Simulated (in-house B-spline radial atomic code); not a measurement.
# Cf¹⁰⁺: density, ELF and screening along the radius

Aim: the shell structure of Cf¹⁰⁺ in the radial density, the electron localisation function and the screened nuclear charge, under several settings.

The numbers are computed with in-house B-spline radial atomic code version 1 (several methods, spin-polarised, as named in each step; spherical all-electron atom at the radial basis limit), except any that are marked as measured or tabulated.

**1. The atom as given**

- element: californium (Z = 98)
- charge: +10
- electrons: 88
- configuration: [Xe] 4f14 5d10 5f6 6s2 6p2
- nucleus: point (non-relativistic runs) or finite (X2C runs)

Outer shells as boxes (Hund's rule):

[Xe] 4f14 5d10 5f6 6s2 6p2
```
[Xe] core
4f [↑↓][↑↓][↑↓][↑↓][↑↓][↑↓][↑↓]
5d [↑↓][↑↓][↑↓][↑↓][↑↓]
5f [↑ ][↑ ][↑ ][↑ ][↑ ][↑ ][  ]
6s [↑↓]
6p [↑ ][↑ ][  ]
```

Where spins are not typed, each open shell is filled with up spins first.

**2. LDA (VWN5), X2C**

Settings of the run:

```ini
Z = 98
electrons = 88.0
configuration = [Xe] 4f14 5d10 5f6 6s2 6p2
hamiltonian = x2c
method = lda,vwn
spin_polarised = True
nucleus = fermi
rms_radius = 5.843482606682491
mass_number = 251
atomic_mass = 251.079587171
speed_of_light = 137.035999084
```

Launch:

```bash
$ python run_scf.py task.json out
```

The settings of every run stand in task.json; they run in order.

The program writes no log. Results of the run, from its result record (rounded, main fields):

```text
{
  "status": "converged",
  "scf [iteration, energy, orbital gradient]": [
    [1, -32877.7104414, 1.86],
    [2, -32900.322871, 0.86],
    [3, -32911.194859, 0.208],
    [4, -32911.7328863, 0.0618],
    [5, -32911.7746257, 0.022],
    [6, -32911.7818736, 0.00506],
    [7, -32911.7822904, 0.000877],
    [8, -32911.7823007, 1.24e-05],
    [9, -32911.7823007, 1.3e-06],
    [10, -32911.7823007, 3.11e-08]
  ],
  "energy [hartree]": {"total": -32911.7823008, "kinetic": 41827.5826199, "nuclear": -85911.4509321, "coulomb": 11696.2174274, "xc": -524.131415964},
  "orbitals [hartree, bohr; first row names the columns]": [
    ["name", "occ", "eps", "<r>", "<r^2>", "<1/r>", "r_max"],
    ["1s up", 1.0, -4956.2781, 0.011426, 0.00019126, 162.71, 0.0061074],
    ["1s down", 1.0, -4956.2724, 0.011426, 0.00019126, 162.71, 0.0061074],
    ["2s up", 1.0, -954.21594, 0.050926, 0.0031507, 39.367, 0.043494],
    ["2s down", 1.0, -954.2104, 0.050926, 0.0031507, 39.367, 0.043494],
    ["2p up", 3.0, -783.64647, 0.048407, 0.0028945, 27.024, 0.037083],
    ["2p down", 3.0, -783.63978, 0.048407, 0.0028944, 27.024, 0.037083],
    ["3s up", 1.0, -250.21286, 0.13368, 0.020625, 13.71, 0.12451],
    ["3s down", 1.0, -250.17168, 0.13367, 0.020623, 13.711, 0.1245],
    ["3p up", 3.0, -203.33458, 0.13868, 0.022447, 10.503, 0.12795],
    ["3p down", 3.0, -203.29177, 0.13867, 0.022445, 10.504, 0.12794],
    ["3d up", 5.0, -163.0582, 0.12774, 0.019074, 9.3755, 0.10529],
    ["3d down", 5.0, -163.02259, 0.12773, 0.019071, 9.3763, 0.10528],
    ["4s up", 1.0, -70.359551, 0.28894, 0.094437, 5.7461, 0.2765],
    ["4s down", 1.0, -70.32716, 0.28895, 0.094437, 5.7452, 0.27653],
    ["4p up", 3.0, -54.967289, 0.31234, 0.11096, 4.6362, 0.29686],
    ["4p down", 3.0, -54.936239, 0.31231, 0.11092, 4.6361, 0.29689],
    ["4d up", 5.0, -39.832961, 0.32481, 0.1214, 4.0967, 0.30086],
    ["4d down", 5.0, -39.798956, 0.32471, 0.1213, 4.0974, 0.30089],
    ["5s up", 1.0, -20.578849, 0.58865, 0.38752, 2.5606, 0.56433],
    ["5s down", 1.0, -20.45014, 0.58728, 0.38573, 2.5692, 0.56351],
    ["5p up", 3.0, -15.599305, 0.66042, 0.48936, 2.1051, 0.62642],
    ["5p down", 3.0, -15.444872, 0.65845, 0.4865, 2.1132, 0.62519],
    ["4f up", 7.0, -24.831489, 0.31575, 0.11596, 3.7413, 0.25747],
    ["4f down", 7.0, -24.786507, 0.31557, 0.11579, 3.7423, 0.25756],
    ["5d up", 5.0, -10.44901, 0.75995, 0.6534, 1.7567, 0.70133],
    ["5d down", 5.0, -10.269037, 0.75694, 0.64842, 1.7654, 0.69912],
    ["5f up", 6.0, -5.7099588, 0.96333, 1.0692, 1.3353, 0.83145],
    ["6s up", 1.0, -7.3892076, 1.1916, 1.5733, 1.1626, 1.14],
    ["6s down", 1.0, -7.1761142, 1.1954, 1.5845, 1.1586, 1.139],
    ["6p up", 2.0, -5.9082059, 1.3682, 2.075, 0.96854, 1.3077]
  ],
  "sum_r [bohr^k]": {"-1": 930.821, "1": 36.53082, "2": 28.01437},
  "radius_at_0.001 [bohr]": 2.594,
  "radius_enclosing_fraction [bohr]": {"0.5": 0.2924, "0.9": 0.9556, "0.99": 1.685},
  "slater [hartree]": {
    "F0(5f up,5f up)": 0.93451,
    "F2(5f up,5f up)": 0.48189,
    "F4(5f up,5f up)": 0.3214,
    "F6(5f up,5f up)": 0.23856,
    "F0(5f up,6p up)": 0.74203,
    "F2(5f up,6p up)": 0.33214,
    "G2(5f up,6p up)": 0.18532,
    "G4(5f up,6p up)": 0.14625,
    "F0(6p up,6p up)": 0.65564,
    "F2(6p up,6p up)": 0.36277
  }
}
```

It took 0.19 s on 1 thread, shared host.

radius_at_0.001 is where the density falls to 0.001 electrons per bohr³.

The record's radial tables, every 2nd point:

```tsv
r (bohr)	4πr²n (1/bohr)	ELF	screened charge r·V (e)	reduced gradient s	4πr²(n↑−n↓)
0.00266	117.8	0.9982	95.69	0.7595	-0.00005
0.00409	146.1	0.9935	94.59	0.7329	0.001794
0.00627	157.7	0.9645	93.04	0.7599	0.007801
0.00963	144.1	0.7572	90.88	0.7994	0.02398
0.0148	125.5	0.3431	87.88	0.6359	0.05708
0.0227	148.9	0.4550	83.72	0.3061	0.09296
0.0348	194.9	0.7428	78.14	0.3508	0.06752
0.0534	170.0	0.5066	71.06	0.4805	0.003974
0.0819	166.0	0.4448	62.30	0.2081	0.2783
0.126	179.8	0.6790	51.98	0.3726	1.031
0.193	120.7	0.3271	41.13	0.2434	2.291
0.296	134.2	0.7132	30.22	0.3226	1.112
0.454	56.21	0.3024	21.63	0.4663	1.120
0.697	43.54	0.6502	14.99	0.3646	6.742
1.07	18.03	0.4594	11.28	0.6605	7.488
1.64	3.769	0.3950	10.13	1.486	2.616
2.52	0.1183	0.02322	10.00	7.516	0.1001
3.87	0.0001403	0.00001	10.00	104.2	0.0001326
```

**3. PBE, X2C**

Changes to the settings of step 2:

```diff
@@ -4,3 +4,3 @@
 hamiltonian = x2c
-method = lda,vwn
+method = pbe,pbe
 spin_polarised = True
```

Main fields:

```text
{
  "status": "converged",
  "iterations": 10,
  "energy [hartree]": {"total": -32930.7409229, "kinetic": 41878.2690625, "nuclear": -85963.7154217, "coulomb": 11697.9972626, "xc": -543.291826346},
  "orbitals [hartree, bohr; first row names the columns]": [
    ["name", "occ", "eps", "<r>"],
    ["1s up", 1.0, -4960.7606, 0.011415],
    ["1s down", 1.0, -4960.7554, 0.011415],
    ["2s up", 1.0, -955.01463, 0.050887],
    ["2s down", 1.0, -955.0109, 0.050887],
    ["2p up", 3.0, -783.79363, 0.048396],
    ["2p down", 3.0, -783.78828, 0.048396],
    ["3s up", 1.0, -250.42512, 0.13357],
    ["3s down", 1.0, -250.38337, 0.13356],
    ["3p up", 3.0, -203.36723, 0.13863],
    ["3p down", 3.0, -203.32324, 0.13862],
    ["3d up", 5.0, -163.04204, 0.12772],
    ["3d down", 5.0, -163.00659, 0.12771],
    ["4s up", 1.0, -70.443801, 0.2887],
    ["4s down", 1.0, -70.415127, 0.28873],
    ["4p up", 3.0, -54.99545, 0.3121],
    ["4p down", 3.0, -54.970419, 0.31209],
    ["4d up", 5.0, -39.828644, 0.32462],
    ["4d down", 5.0, -39.800845, 0.32454],
    ["5s up", 1.0, -20.570683, 0.58918],
    ["5s down", 1.0, -20.44152, 0.58757],
    ["5p up", 3.0, -15.598463, 0.66093],
    ["5p down", 3.0, -15.438641, 0.65853],
    ["4f up", 7.0, -24.80818, 0.31566],
    ["4f down", 7.0, -24.766312, 0.31553],
    ["5d up", 5.0, -10.449997, 0.76025],
    ["5d down", 5.0, -10.258158, 0.75635],
    ["5f up", 6.0, -5.7066751, 0.96278],
    ["6s up", 1.0, -7.3786307, 1.191],
    ["6s down", 1.0, -7.1380207, 1.1959],
    ["6p up", 2.0, -5.8950981, 1.3683]
  ],
  "sum_r [bohr^k]": {"-1": 931.5038, "1": 36.52335, "2": 28.00017}
}
```

Run time: 0.2 s. Hardware: 1 thread, shared host.

The record's radial tables, every 4th point:

```tsv
r (bohr)	4πr²n (1/bohr)	ELF	screened charge r·V (e)	reduced gradient s	4πr²(n↑−n↓)
0.00266	118.0	0.9982	95.69	0.7598	-0.00007
0.00628	157.8	0.9642	93.04	0.7606	0.007728
0.0148	125.4	0.3424	87.87	0.6359	0.05642
0.0348	195.0	0.7431	78.14	0.3509	0.06604
0.0819	166.0	0.4449	62.30	0.2076	0.2733
0.193	120.5	0.3265	41.13	0.2429	2.288
0.454	56.07	0.3011	21.63	0.4674	1.093
1.07	18.03	0.4590	11.27	0.6612	7.521
2.52	0.1205	0.02397	10.00	7.397	0.1020
```

**4. Hartree-Fock, X2C**

Changes to the settings of step 3:

```diff
@@ -4,3 +4,3 @@
 hamiltonian = x2c
-method = pbe,pbe
+method = hf
 spin_polarised = True
```

Main fields:

```text
{
  "status": "converged",
  "iterations": 10,
  "energy [hartree]": {"total": -32921.1850754, "kinetic": 41848.8390756, "nuclear": -85934.7646859, "coulomb": 11697.7490741, "exact_exchange": -533.008539196},
  "orbitals [hartree, bohr; first row names the columns]": [
    ["name", "occ", "eps", "<r>"],
    ["1s up", 1.0, -4996.9022, 0.011409],
    ["1s down", 1.0, -4996.8922, 0.011409],
    ["2s up", 1.0, -969.05776, 0.050854],
    ["2s down", 1.0, -969.05107, 0.050853],
    ["2p up", 3.0, -795.32794, 0.048403],
    ["2p down", 3.0, -795.31577, 0.048402],
    ["3s up", 1.0, -257.43292, 0.13341],
    ["3s down", 1.0, -257.35164, 0.1334],
    ["3p up", 3.0, -209.2099, 0.13853],
    ["3p down", 3.0, -209.11254, 0.13852],
    ["3d up", 5.0, -167.72464, 0.12782],
    ["3d down", 5.0, -167.62567, 0.12778],
    ["4s up", 1.0, -74.125887, 0.28843],
    ["4s down", 1.0, -74.066266, 0.2885],
    ["4p up", 3.0, -58.108397, 0.31117],
    ["4p down", 3.0, -58.051755, 0.31119],
    ["4d up", 5.0, -42.204659, 0.32356],
    ["4d down", 5.0, -42.149408, 0.32336],
    ["5s up", 1.0, -22.117877, 0.59346],
    ["5s down", 1.0, -21.824597, 0.59085],
    ["5p up", 3.0, -16.912556, 0.66468],
    ["5p down", 3.0, -16.531444, 0.66046],
    ["4f up", 7.0, -26.387439, 0.31497],
    ["4f down", 7.0, -26.267103, 0.31512],
    ["5d up", 5.0, -11.338201, 0.76307],
    ["5d down", 5.0, -10.809973, 0.75575],
    ["5f up", 6.0, -6.1016158, 0.95744],
    ["6s up", 1.0, -7.802806, 1.1994],
    ["6s down", 1.0, -7.2980528, 1.2063],
    ["6p up", 2.0, -6.1780119, 1.3698]
  ],
  "sum_r [bohr^k]": {"-1": 931.0949, "1": 36.52401, "2": 28.00675}
}
```

Run time: 0.32 s. Hardware: 1 thread, shared host.

The record's radial tables, every 4th point:

```tsv
r (bohr)	4πr²n (1/bohr)	ELF	screened charge r·V (e)	reduced gradient s	4πr²(n↑−n↓)
0.00267	118.2	0.9982	95.69	0.7583	-0.0002212
0.00628	157.9	0.9645	93.04	0.7602	0.007398
0.0148	125.4	0.3418	87.87	0.6365	0.05501
0.0348	195.1	0.7438	78.14	0.3507	0.06009
0.0820	166.0	0.4457	62.27	0.2064	0.2529
0.193	120.3	0.3243	41.12	0.2421	2.310
0.455	55.49	0.2946	21.59	0.4686	1.035
1.07	18.00	0.4574	11.27	0.6659	7.560
2.52	0.1206	0.02668	10.00	7.438	0.09968
```

**5. OLYP, X2C**

Changes to the settings of step 4:

```diff
@@ -4,3 +4,3 @@
 hamiltonian = x2c
-method = hf
+method = optx,lyp
 spin_polarised = True
```

Main fields:

```text
{
  "status": "converged",
  "iterations": 10,
  "energy [hartree]": {"total": -32940.8701326, "kinetic": 41888.2290147, "nuclear": -85982.8704721, "coulomb": 11707.4511959, "xc": -553.679871139},
  "orbitals [hartree, bohr; first row names the columns]": [
    ["name", "occ", "eps", "<r>"],
    ["1s up", 1.0, -4960.0119, 0.011417],
    ["1s down", 1.0, -4960.0062, 0.011417],
    ["2s up", 1.0, -955.33618, 0.050889],
    ["2s down", 1.0, -955.33131, 0.050889],
    ["2p up", 3.0, -784.17677, 0.048397],
    ["2p down", 3.0, -784.17002, 0.048396],
    ["3s up", 1.0, -250.60952, 0.13357],
    ["3s down", 1.0, -250.56536, 0.13356],
    ["3p up", 3.0, -203.56365, 0.13862],
    ["3p down", 3.0, -203.51708, 0.13861],
    ["3d up", 5.0, -163.28095, 0.12768],
    ["3d down", 5.0, -163.24303, 0.12766],
    ["4s up", 1.0, -70.525734, 0.28864],
    ["4s down", 1.0, -70.493879, 0.28866],
    ["4p up", 3.0, -55.076089, 0.31203],
    ["4p down", 3.0, -55.046883, 0.312],
    ["4d up", 5.0, -39.922437, 0.32443],
    ["4d down", 5.0, -39.889806, 0.32433],
    ["5s up", 1.0, -20.618711, 0.58864],
    ["5s down", 1.0, -20.48532, 0.58721],
    ["5p up", 3.0, -15.636827, 0.66036],
    ["5p down", 3.0, -15.476503, 0.65802],
    ["4f up", 7.0, -24.90467, 0.31532],
    ["4f down", 7.0, -24.858144, 0.31516],
    ["5d up", 5.0, -10.485377, 0.75935],
    ["5d down", 5.0, -10.292807, 0.7548],
    ["5f up", 6.0, -5.7342149, 0.95935],
    ["6s up", 1.0, -7.4014137, 1.1875],
    ["6s down", 1.0, -7.1335951, 1.1954],
    ["6p up", 2.0, -5.90666, 1.3624]
  ],
  "sum_r [bohr^k]": {"-1": 931.6949, "1": 36.46248, "2": 27.87511}
}
```

Run time: 0.2 s. Hardware: 1 thread, shared host.

The record's radial tables, every 4th point:

```tsv
r (bohr)	4πr²n (1/bohr)	ELF	screened charge r·V (e)	reduced gradient s	4πr²(n↑−n↓)
0.00266	118.0	0.9982	95.69	0.7597	-0.00003
0.00627	157.8	0.9645	93.04	0.7604	0.007874
0.0147	125.5	0.3457	87.93	0.6414	0.05692
0.0347	194.9	0.7426	78.17	0.3497	0.06759
0.0817	165.8	0.4428	62.34	0.2085	0.2722
0.192	120.7	0.3246	41.24	0.2483	2.290
0.453	56.29	0.3015	21.64	0.4686	1.105
1.07	18.02	0.4593	11.26	0.6627	7.556
2.51	0.1234	0.02471	10.00	7.240	0.1021
```

**6. PW91, X2C**

Changes to the settings of step 5:

```diff
@@ -4,3 +4,3 @@
 hamiltonian = x2c
-method = optx,lyp
+method = pw91,pw91
 spin_polarised = True
```

Main fields:

```text
{
  "status": "converged",
  "iterations": 10,
  "energy [hartree]": {"total": -32933.196456, "kinetic": 41881.1451201, "nuclear": -85967.1199019, "coulomb": 11698.5472114, "xc": -545.768885631},
  "orbitals [hartree, bohr; first row names the columns]": [
    ["name", "occ", "eps", "<r>"],
    ["1s up", 1.0, -4961.1308, 0.011415],
    ["1s down", 1.0, -4961.1256, 0.011415],
    ["2s up", 1.0, -955.08947, 0.050886],
    ["2s down", 1.0, -955.08557, 0.050886],
    ["2p up", 3.0, -783.88354, 0.048393],
    ["2p down", 3.0, -783.87808, 0.048393],
    ["3s up", 1.0, -250.44434, 0.13357],
    ["3s down", 1.0, -250.40276, 0.13356],
    ["3p up", 3.0, -203.39241, 0.13863],
    ["3p down", 3.0, -203.34867, 0.13862],
    ["3d up", 5.0, -163.06353, 0.12772],
    ["3d down", 5.0, -163.02814, 0.1277],
    ["4s up", 1.0, -70.4481, 0.2887],
    ["4s down", 1.0, -70.419087, 0.28873],
    ["4p up", 3.0, -55.001897, 0.31211],
    ["4p down", 3.0, -54.976314, 0.31209],
    ["4d up", 5.0, -39.835683, 0.32462],
    ["4d down", 5.0, -39.807361, 0.32454],
    ["5s up", 1.0, -20.577093, 0.58905],
    ["5s down", 1.0, -20.447952, 0.58747],
    ["5p up", 3.0, -15.602525, 0.6608],
    ["5p down", 3.0, -15.443154, 0.65848],
    ["4f up", 7.0, -24.815192, 0.31566],
    ["4f down", 7.0, -24.773179, 0.31552],
    ["5d up", 5.0, -10.452565, 0.76014],
    ["5d down", 5.0, -10.26224, 0.75638],
    ["5f up", 6.0, -5.7089742, 0.96287],
    ["6s up", 1.0, -7.3823809, 1.1911],
    ["6s down", 1.0, -7.1451535, 1.1957],
    ["6p up", 2.0, -5.8994202, 1.3686]
  ],
  "sum_r [bohr^k]": {"-1": 931.5388, "1": 36.52314, "2": 28.00274}
}
```

It took 0.2 s on 1 thread, shared host.

The record's radial tables, every 4th point:

```tsv
r (bohr)	4πr²n (1/bohr)	ELF	screened charge r·V (e)	reduced gradient s	4πr²(n↑−n↓)
0.00266	118.0	0.9982	95.69	0.7598	-0.0001146
0.00628	157.8	0.9642	93.03	0.7606	0.007700
0.0148	125.5	0.3425	87.87	0.6358	0.05647
0.0348	195.0	0.7431	78.14	0.3510	0.06613
0.0819	166.0	0.4450	62.30	0.2076	0.2741
0.193	120.6	0.3266	41.12	0.2429	2.288
0.454	56.08	0.3013	21.63	0.4672	1.095
1.07	18.02	0.4590	11.28	0.6612	7.510
2.52	0.1213	0.02400	10.00	7.335	0.1025
```

**7. The runs side by side**

| run | total energy (hartree) | highest level (eV) | radius holding 50 / 90 / 99 % (bohr) | radius at n = 0.001 (bohr) | ELF minima on the full grid (bohr) |
| --- | --- | --- | --- | --- | --- |
| LDA (VWN5), X2C | -32911.7823 | -155.38 | 0.292 / 0.956 / 1.69 | 2.59 | 0.018, 0.066, 0.19, 0.45 |
| PBE, X2C | -32930.7409 | -155.29 | 0.292 / 0.955 / 1.68 | 2.60 | 0.018, 0.066, 0.19, 0.45 |
| Hartree-Fock, X2C | -32921.1851 | -166.03 | 0.292 / 0.955 / 1.69 | 2.60 | 0.018, 0.066, 0.19, 0.46 |
| OLYP, X2C | -32940.8701 | -156.04 | 0.292 / 0.953 / 1.68 | 2.60 | 0.018, 0.066, 0.19, 0.45 |
| PW91, X2C | -32933.1965 | -155.35 | 0.292 / 0.955 / 1.68 | 2.60 | 0.018, 0.066, 0.19, 0.45 |

In the first run ELF has 4 minima on the grid, which mark the borders between shells. On the record's full grid the screened charge (r times the electrostatic potential) falls from 97.8 near the nucleus to 10.00 at 4.8 bohr; far out it tends to the net charge, 10. The grid is coarse (about 24 % a step), so the places of minima are rough. For X2C runs ELF uses the non-relativistic kinetic energy density, and the fields carry no picture-change correction.
